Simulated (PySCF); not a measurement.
# C6N6Os (-3): ligand-field states

Aim: compute the ligand-field states of C6N6Os (-3).

Programs: PySCF 2.14.0, with routines of our own; each step states its level. All values are computed. Atoms count from 0.

### 1 The system as given

13 atoms, charge -3, states of the metal's open shell are computed; geometry from: model start, shaken.

### 2 Geometry optimisation at PBE0-D3(BJ)/def2-SVP

Job settings and geometry (Å):

```
{"job": {"xc": "PBE0", "basis": "def2-SVP", "d3": "d3bj", "grid": 1, "maxiter": 45, "solvent": "water", "kind": "geom"}, "charge": -3, "metal": "Os", "open_shell": "d5"}
Os     0.000020     0.004480    -0.004110
C     -0.013360    -0.006820     2.005130
N      0.000900     0.020100     3.177620
C     -0.009310     0.007350    -2.014650
N      0.001580    -0.013960    -3.185440
C      2.030430    -0.020160    -0.006860
N      3.156480    -0.019340    -0.027630
C     -2.023530    -0.019010     0.004070
N     -3.182650    -0.002800    -0.037750
C     -0.008080     2.019270     0.001700
N     -0.022950     3.177830    -0.014680
C     -0.012130    -2.004090    -0.012110
N     -0.000490    -3.171730    -0.008750
```

The run is started by

```console
> OMP_NUM_THREADS=1 python lf_run.py task.json out
```

One launch serves the whole session: the jobs run in the order shown.

Output:

```text
step   0  E = -647.23442008  max force = 0.118671
step   1  E = -647.24454070  max force = 0.014109
step   2  E = -647.24584579  max force = 0.002163
step   3  E = -647.24590745  max force = 0.001994
step   4  E = -647.24600819  max force = 0.000555
step   5  E = -647.24602027  max force = 0.000400
optimisation converged
```

Wall time 10 min (1 thread of Arm Neoverse V2, shared host); peak memory 1.4 GiB.

The steps of the relaxation:

| step | energy from step 0 (eV) | largest force component (eV/Å) |
| --- | --- | --- |
| 0 | 0.0000 | 6.1023 |
| 1 | -0.2754 | 0.7255 |
| 2 | -0.3109 | 0.1112 |
| 3 | -0.3126 | 0.1025 |
| 4 | -0.3153 | 0.0285 |
| 5 | -0.3157 | 0.0206 |

Distances of close pairs at the start and the end, largest changes first:

| bond | before (Å) | after (Å) | change (Å) |
| --- | --- | --- | --- |
| Os0–C11 | 2.009 | 2.063 | +0.054 |
| Os0–C1 | 2.009 | 2.063 | +0.054 |
| Os0–C3 | 2.011 | 2.063 | +0.052 |
| Os0–C9 | 2.015 | 2.063 | +0.048 |
| C5–N6 | 1.126 | 1.171 | +0.044 |
| Os0–C7 | 2.024 | 2.063 | +0.039 |
| Os0–C5 | 2.031 | 2.063 | +0.032 |
| C9–N10 | 1.159 | 1.170 | +0.012 |

Final coordinates:

```
Os   -0.0062   -0.0029   -0.0091
C     0.0273    0.0298    2.0533
N     0.0473    0.0519    3.2234
C    -0.0289   -0.0257   -2.0714
N    -0.0346   -0.0379   -3.2419
C     2.0558   -0.0373    0.0172
N     3.2262   -0.0539    0.0258
C    -2.0688    0.0240   -0.0397
N    -3.2390    0.0361   -0.0602
C    -0.0423    2.0590    0.0258
N    -0.0629    3.2293    0.0390
C     0.0171   -2.0655   -0.0378
N     0.0260   -3.2359   -0.0479
```

| at the end point | value |
| --- | --- |
| point group (found at 0.08 Å tolerance) | D3d |
| rotational constants (GHz, main isotopes) | 0.649, 0.648, 0.623 |
| ⟨S²⟩ | 0.758 |

### 3 Ligand-field states: state-averaged CASSCF in water

Job settings and geometry (Å):

```
{"job": {"kind": "lf", "basis": {"metal": "x2c-TZVPall", "ligand": "x2c-SVPall"}, "nevpt": true, "solvent": "water"}, "charge": -3, "metal": "Os", "open_shell": "d5"}
Os     0.000000     0.000000     0.000000
C      0.029414     2.062304     0.029414
N      0.043603     3.232599     0.043603
C     -0.029414    -2.062304    -0.029414
N     -0.043603    -3.232599    -0.043603
C     -0.029414     0.029414     2.062304
N     -0.043603     0.043603     3.232599
C      0.029414    -0.029414    -2.062304
N      0.043603    -0.043603    -3.232599
C      2.062304     0.029414    -0.029414
N      3.232599     0.043603    -0.043603
C     -2.062304    -0.029414     0.029414
N     -3.232599    -0.043603     0.043603
```

With the program's defaults for keys left out, this is: state-averaged CASSCF of the metal d shell, SC-NEVPT2 on the averaged canonical orbitals, state-interaction spin-orbit coupling.

Output:

```text
basis functions 249, electrons 157, active (5e, 5o)
stage 1: DIIS on the effective Fock matrix, level shift 0.30
cycle   1  E = -17753.4592255439  dE = -1.775e+04  max|g| = 1.369e+01
cycle   2  E = -17637.7888596082  dE =  1.157e+02  max|g| = 9.941e+00
cycle   3  E = -16892.3773119302  dE =  7.454e+02  max|g| = 2.594e+01
cycle   4  E = -17793.2885161169  dE = -9.009e+02  max|g| = 6.784e+00
cycle   5  E = -17800.3036960015  dE = -7.015e+00  max|g| = 2.030e+00
cycle   6  E = -17802.6208887524  dE = -2.317e+00  max|g| = 1.352e+00
cycle   7  E = -17805.0409903125  dE = -2.420e+00  max|g| = 5.091e-01
cycle   8  E = -17806.0318081944  dE = -9.908e-01  max|g| = 2.439e-01
cycle   9  E = -17806.1403653371  dE = -1.086e-01  max|g| = 8.814e-02
cycle  10  E = -17806.1665876633  dE = -2.622e-02  max|g| = 4.675e-02
cycle  11  E = -17806.1714241162  dE = -4.836e-03  max|g| = 1.423e-02
cycle  12  E = -17806.1723710096  dE = -9.469e-04  max|g| = 7.137e-03
cycle  13  E = -17806.1726533802  dE = -2.824e-04  max|g| = 3.922e-03
cycle  14  E = -17806.1727182172  dE = -6.484e-05  max|g| = 2.112e-03
cycle  15  E = -17806.1727352572  dE = -1.704e-05  max|g| = 1.274e-03
cycle  16  E = -17806.1727410899  dE = -5.833e-06  max|g| = 8.019e-04
cycle  17  E = -17806.1727437290  dE = -2.639e-06  max|g| = 4.540e-04
cycle  18  E = -17806.1727449480  dE = -1.219e-06  max|g| = 3.314e-04
cycle  19  E = -17806.1727455042  dE = -5.562e-07  max|g| = 2.280e-04
cycle  20  E = -17806.1727457423  dE = -2.381e-07  max|g| = 1.727e-04
cycle  21  E = -17806.1727458401  dE = -9.779e-08  max|g| = 1.061e-04
cycle  22  E = -17806.1727458798  dE = -3.971e-08  max|g| = 9.016e-05
cycle  23  E = -17806.1727458942  dE = -1.441e-08  max|g| = 4.762e-05
cycle  24  E = -17806.1727459007  dE = -6.563e-09  max|g| = 2.984e-05
cycle  25  E = -17806.1727459038  dE = -3.034e-09  max|g| = 1.986e-05
cycle  26  E = -17806.1727459051  dE = -1.306e-09  max|g| = 1.294e-05
cycle  27  E = -17806.1727459056  dE = -5.384e-10  max|g| = 8.427e-06
converged average energy = -17806.1727459056

 mult deg   label        CASSCF/cm-1   NEVPT2/cm-1
   2   1   2A1g                0.0           0.0
   2   2   2Eg               580.5         442.3
   4   1   4A2g            43145.8       49303.4
   4   2   4Eg             43320.5       49461.9
   4   1   4A1g            47871.9       52563.1
   4   2   4Eg             47946.2       52639.0
   2   1   2A2g            49884.1       55063.3
   2   2   2Eg             50008.2       55173.4
   2   1   2A2g            51397.3       56864.9
   2   2   2Eg             53139.1       57894.1
   2   1   2A1g            53235.3       57943.7
   2   2   2Eg             54755.0       59295.9
   2   2   2Eg             58057.0       60792.2
   2   1   2A1g            58095.5       60821.9
   2   1   2A2g            58960.8       62153.8
   2   2   2Eg             59034.8       62217.6
   2   1   2A1g            62430.1       64380.5
   2   2   2Eg             70215.2       71062.6
   6   1   6A1g            79587.8       93056.3
   4   1   4A1g            93341.4      104378.8
   4   2   4Eg             95485.7      105799.3
   4   1   4A1g            97675.9      108309.6
   4   2   4Eg             98762.0      108467.3
   4   2   4Eg             98003.6      108536.2
   2   1   2A1g           100468.0      110386.8
   4   1   4A2g           105490.7      111987.4
   2   1   2A1g           104037.6      113507.4
   2   2   2Eg            104090.1      113515.0
   2   2   2Eg            104868.0      113981.0
   4   2   4Eg            106138.3      114647.4
   4   1   4A2g           106272.9      114708.4
   2   1   2A1g           106942.0      115618.4
   2   2   2Eg            107234.2      115875.3
   2   1   2A2g           108020.9      116305.5
   2   2   2Eg            108157.9      116392.1
   2   1   2A2g           109148.0      116597.8
   2   2   2Eg            109382.5      116897.4
   2   1   2A2g           109625.9      117070.9
   2   1   2A1g           110320.5      117385.2
   2   2   2Eg            110491.4      117514.9
   2   2   2Eg            114417.0      121370.7
   2   1   2A2g           114701.7      121567.2
   2   2   2Eg            118091.3      122557.7
   2   2   2Eg            117702.2      123038.7
   2   1   2A1g           117596.6      123075.3
   2   1   2A2g           127397.0      129280.8
   2   2   2Eg            127797.8      129567.1
   2   2   2Eg            130680.0      131685.7
   2   1   2A1g           130964.9      131887.2
   4   1   4A2g           152674.6      166174.2
   4   2   4Eg            152864.2      166321.2
   4   1   4A1g           157475.4      169320.4
   4   2   4Eg            157557.4      169362.3
   2   1   2A2g           159435.4      171863.0
   2   2   2Eg            159555.7      171948.2
   2   1   2A2g           160888.3      173527.7
   2   2   2Eg            163287.2      174767.3
   2   1   2A1g           163421.8      174807.5
   2   2   2Eg            164580.4      175981.4
   2   2   2Eg            167429.5      177231.2

spin-orbit levels / cm-1
      0.00  x2  2Eg 0.60 2A1g 0.38
   4723.61  x2  2A1g 0.61 2Eg 0.38
   4865.80  x2  2Eg 0.99
  50379.16  x2  4A2g 0.39 4Eg 0.36 4A1g 0.10
  50497.81  x2  4Eg 0.59 4A2g 0.17 4Eg 0.14
  51849.55  x2  4Eg 0.62 4A2g 0.32
  52430.86  x2  4Eg 0.47 4A2g 0.40 4Eg 0.07
  52476.34  x2  4Eg 0.70 4A2g 0.16 4Eg 0.08
  53295.14  x2  4Eg 0.62 4A2g 0.23 4Eg 0.08
  55255.85  x2  4Eg 0.48 4A1g 0.34 4Eg 0.09
  55624.51  x2  4A1g 0.35 4Eg 0.30 4A2g 0.15
  55635.70  x2  4Eg 0.56 4Eg 0.20 4A1g 0.11
  55991.84  x2  4Eg 0.77 2A1g 0.10 4A2g 0.04
  56027.22  x2  4Eg 0.40 4A1g 0.37 2Eg 0.12
  56172.62  x2  4Eg 0.46 4A1g 0.34 2A2g 0.12
  57146.04  x2  2A2g 0.53 2Eg 0.23 4Eg 0.12
  57270.14  x2  2Eg 0.73 4Eg 0.09 4A1g 0.07
  59372.17  x2  2Eg 0.56 2A2g 0.26 2Eg 0.04
  59661.85  x2  2A2g 0.42 2Eg 0.30 2A1g 0.15
  61729.19  x2  2A2g 0.38 2Eg 0.33 4Eg 0.11
  62079.65  x2  2Eg 0.53 2Eg 0.37
  62102.39  x2  2A1g 0.40 2A1g 0.22 2Eg 0.15
  62733.93  x2  2Eg 0.36 2A1g 0.23 2A1g 0.12
  62826.30  x2  2Eg 0.35 2Eg 0.31 2Eg 0.21
  63531.54  x2  2Eg 0.52 2A1g 0.10 2A1g 0.07
  63586.06  x2  2Eg 0.55 2Eg 0.16 2Eg 0.08
  65854.90  x2  2Eg 0.52 2A2g 0.29 2Eg 0.05
  66299.36  x2  2Eg 0.59 2A1g 0.29 2Eg 0.04
  66364.00  x2  2A2g 0.51 2Eg 0.28 2A1g 0.09
  66417.89  x2  2Eg 0.81 2Eg 0.12
```

It took 86 s on 1 thread of Arm Neoverse V2, shared host; peak memory 1.3 GiB.

Warnings kept with the result: an active orbital is not mainly the metal shell; spin Hamiltonian not valid, low-lying orbital states.

An active orbital is only 72 % metal, under the run's own bar for a metal shell, so levels, ζ, ground spin and magnetism of this run may not be those of the metal's shell and are not read here.

### 4 Ligand-field states: state-averaged CASSCF (avg hs) in water

The job, as its differences from that of step 3:

```diff
@@ -1,2 +1,2 @@
-{"job": {"kind": "lf", "basis": {"metal": "x2c-TZVPall", "ligand": "x2c-SVPall"}, "nevpt": true, "solvent": "water"}, "charge": -3, "metal": "Os", "open_shell": "d5"}
+{"job": {"kind": "lf", "basis": {"metal": "x2c-TZVPall", "ligand": "x2c-SVPall"}, "nevpt": true, "solvent": "water", "avg": "hs"}, "charge": -3, "metal": "Os", "open_shell": "d5"}
 Os     0.000000     0.000000     0.000000
```

Method: state-averaged CASSCF of the metal d shell, SC-NEVPT2 on the averaged canonical orbitals, state-interaction spin-orbit coupling.

Output:

```text
basis functions 249, electrons 157, active (5e, 5o)
stage 1: DIIS on the effective Fock matrix, level shift 0.30
cycle   1  E = -17753.5470956586  dE = -1.775e+04  max|g| = 1.369e+01
cycle   2  E = -17637.4279019050  dE =  1.161e+02  max|g| = 9.955e+00
cycle   3  E = -16893.0747238468  dE =  7.444e+02  max|g| = 2.584e+01
cycle   4  E = -17793.6248556168  dE = -9.006e+02  max|g| = 6.768e+00
cycle   5  E = -17800.6405091410  dE = -7.016e+00  max|g| = 2.018e+00
cycle   6  E = -17801.7174099336  dE = -1.077e+00  max|g| = 1.441e+00
cycle   7  E = -17804.9390264559  dE = -3.222e+00  max|g| = 6.800e-01
cycle   8  E = -17805.1863846320  dE = -2.474e-01  max|g| = 1.987e-01
cycle   9  E = -17805.1727043519  dE =  1.368e-02  max|g| = 1.687e-01
cycle  10  E = -17805.5050321168  dE = -3.323e-01  max|g| = 2.028e-01
cycle  11  E = -17805.5965641697  dE = -9.153e-02  max|g| = 2.703e-01
cycle  12  E = -17805.6299725253  dE = -3.341e-02  max|g| = 2.745e-01
cycle  13  E = -17805.6591147543  dE = -2.914e-02  max|g| = 2.823e-01
cycle  14  E = -17805.6873695349  dE = -2.825e-02  max|g| = 2.729e-01
cycle  15  E = -17805.7450361313  dE = -5.767e-02  max|g| = 2.427e-01
stage 2: quasi-Newton rotations from the point of smallest gradient
cycle  17  E = -17805.2774047140  dE = -1.047e-01  max|g| = 2.385e-01
cycle  18  E = -17805.4372010836  dE = -1.598e-01  max|g| = 2.592e-01
cycle  20  E = -17805.5723431905  dE = -1.351e-01  max|g| = 3.401e-01
cycle  21  E = -17805.7897902186  dE = -2.174e-01  max|g| = 1.902e-01
cycle  22  E = -17805.8982563252  dE = -1.085e-01  max|g| = 2.265e-01
cycle  24  E = -17806.0331146235  dE = -1.349e-01  max|g| = 1.844e-01
cycle  25  E = -17806.1321213147  dE = -9.901e-02  max|g| = 1.875e-01
cycle  27  E = -17806.2356765300  dE = -1.036e-01  max|g| = 1.274e-01
cycle  28  E = -17806.2877944924  dE = -5.212e-02  max|g| = 8.168e-02
cycle  30  E = -17806.2945843628  dE = -6.790e-03  max|g| = 5.867e-02
cycle  31  E = -17806.3041535153  dE = -9.569e-03  max|g| = 1.226e-02
cycle  32  E = -17806.3046209434  dE = -4.674e-04  max|g| = 5.987e-03
cycle  33  E = -17806.3047430577  dE = -1.221e-04  max|g| = 2.868e-03
cycle  34  E = -17806.3047577756  dE = -1.472e-05  max|g| = 1.006e-03
cycle  35  E = -17806.3047623954  dE = -4.620e-06  max|g| = 3.154e-04
cycle  36  E = -17806.3047635840  dE = -1.189e-06  max|g| = 1.264e-04
cycle  37  E = -17806.3047637303  dE = -1.463e-07  max|g| = 4.386e-05
cycle  38  E = -17806.3047637517  dE = -2.137e-08  max|g| = 3.425e-05
cycle  39  E = -17806.3047637571  dE = -5.391e-09  max|g| = 9.891e-06
converged average energy = -17806.3047637571

 mult deg   label        CASSCF/cm-1   NEVPT2/cm-1
   2   1   2A1g                0.0           0.0
   2   2   2Eg               615.1         465.1
   4   1   4A2g            41578.2       48322.5
   4   2   4Eg             41768.9       48488.5
   4   1   4A1g            46603.7       51688.6
   4   2   4Eg             46660.9       51764.4
   2   1   2A2g            49273.5       54630.8
   2   2   2Eg             49409.6       54745.6
   2   1   2A2g            50745.8       56338.7
   2   2   2Eg             52690.4       57490.2
   2   1   2A1g            52802.2       57545.8
   2   2   2Eg             54389.8       58877.5
   2   2   2Eg             58297.2       60531.4
   2   1   2A1g            58361.9       60563.6
   2   1   2A2g            58946.4       61889.7
   2   2   2Eg             59048.3       61950.5
   2   1   2A1g            62590.2       64128.5
   2   2   2Eg             71047.4       71282.1
   6   1   6A1g            75625.3       90735.9
   4   1   4A1g            91401.4      102983.1
   4   2   4Eg             93260.0      104346.3
   4   1   4A1g            95751.1      106872.7
   4   2   4Eg             96130.2      107120.7
   4   2   4Eg             97119.2      107142.9
   2   1   2A1g            99418.6      109523.5
   4   1   4A2g           104006.2      110827.9
   2   1   2A1g           102821.6      112535.5
   2   2   2Eg            102855.7      112540.7
   2   2   2Eg            104032.8      113111.3
   4   2   4Eg            105148.3      113557.3
   4   1   4A2g           105329.1      113641.3
   2   1   2A1g           106277.4      114749.3
   2   2   2Eg            106636.4      115020.8
   2   1   2A2g           107148.5      115481.4
   2   2   2Eg            107299.1      115576.2
   2   1   2A2g           108431.5      115783.1
   2   2   2Eg            108514.2      116021.3
   2   1   2A2g           108789.7      116204.2
   2   1   2A1g           109946.7      116578.8
   2   2   2Eg            110194.0      116725.6
   2   2   2Eg            114608.7      120864.1
   2   1   2A2g           114950.7      121081.9
   2   2   2Eg            118088.6      122121.5
   2   2   2Eg            117715.0      122441.2
   2   1   2A1g           117606.4      122565.6
   2   1   2A2g           127971.8      129029.1
   2   2   2Eg            128448.9      129338.2
   2   2   2Eg            131578.5      131591.4
   2   1   2A1g           131932.3      131815.2
   4   1   4A2g           150451.9      164360.5
   4   2   4Eg            150664.2      164513.8
   4   1   4A1g           155576.9      167630.6
   4   2   4Eg            155649.5      167673.9
   2   1   2A2g           158171.0      170584.6
   2   2   2Eg            158308.0      170673.4
   2   1   2A2g           159569.7      172192.5
   2   2   2Eg            162375.6      173537.0
   2   1   2A1g           162548.9      173579.9
   2   2   2Eg            163652.0      174767.4
   2   2   2Eg            166972.7      176186.7

spin-orbit levels / cm-1
      0.00  x2  2Eg 0.60 2A1g 0.38
   5119.50  x2  2A1g 0.61 2Eg 0.38
   5270.11  x2  2Eg 0.99
  49485.54  x2  4A2g 0.39 4Eg 0.35 4A1g 0.10
  49612.78  x2  4Eg 0.59 4A2g 0.17 4Eg 0.14
  51123.57  x2  4Eg 0.61 4A2g 0.32
  51729.40  x2  4Eg 0.47 4A2g 0.39 4Eg 0.08
  51773.41  x2  4Eg 0.69 4A2g 0.16 4Eg 0.09
  52645.11  x2  4Eg 0.61 4A2g 0.23 4Eg 0.08
  54680.32  x2  4Eg 0.48 4A1g 0.34 4Eg 0.09
  55095.72  x2  4A1g 0.36 4Eg 0.29 4A2g 0.16
  55101.99  x2  4Eg 0.57 4Eg 0.20 4A1g 0.10
  55436.06  x2  4Eg 0.76 2A1g 0.10 4Eg 0.04
  55474.41  x2  4Eg 0.41 4A1g 0.36 2Eg 0.12
  55618.42  x2  4Eg 0.46 4A1g 0.34 2A2g 0.11
  56868.73  x2  2A2g 0.54 2Eg 0.23 4Eg 0.11
  56997.47  x2  2Eg 0.74 4Eg 0.08 4A1g 0.06
  59266.13  x2  2Eg 0.44 2A2g 0.21 2A2g 0.11
  59444.56  x2  2A2g 0.35 2Eg 0.23 2Eg 0.15
  61658.86  x2  2A2g 0.38 2Eg 0.34 4Eg 0.11
  62015.56  x2  2Eg 0.47 2Eg 0.43
  62050.39  x2  2A1g 0.37 2A1g 0.25 2Eg 0.14
  62663.02  x2  2Eg 0.37 2A1g 0.20 2A1g 0.13
  62758.35  x2  2Eg 0.35 2Eg 0.25 2Eg 0.25
  63513.61  x2  2Eg 0.50 2A1g 0.10 2A1g 0.08
  63556.98  x2  2Eg 0.54 2Eg 0.14 2Eg 0.09
  65925.77  x2  2Eg 0.52 2A2g 0.25 2Eg 0.07
  66488.94  x2  2A2g 0.48 2Eg 0.35 2Eg 0.08
  66533.31  x2  2A1g 0.37 2Eg 0.27 2Eg 0.22
  66571.42  x2  2Eg 0.80 2Eg 0.13
```

It took 100 s on 1 thread of Arm Neoverse V2, shared host; peak memory 1.3 GiB.

Warnings kept with the result: an active orbital is not mainly the metal shell; spin Hamiltonian not valid, low-lying orbital states.

An active orbital is only 74 % metal, under the run's own bar for a metal shell, so levels, ζ, ground spin and magnetism of this run may not be those of the metal's shell and are not read here.

### 5 Summary of results

| quantity | value |
| --- | --- |
| point group | D3d |
| rotational constants (main isotopes) | 0.65, 0.65, 0.62 GHz |

**Reading.** Relaxing lowered the energy by 0.316 eV in 5 steps; the close pair that moved most is Os0–C11, from 2.009 to 2.063 Å. Steps 3, 4 are set aside: its active space failed the test for the metal's shell.
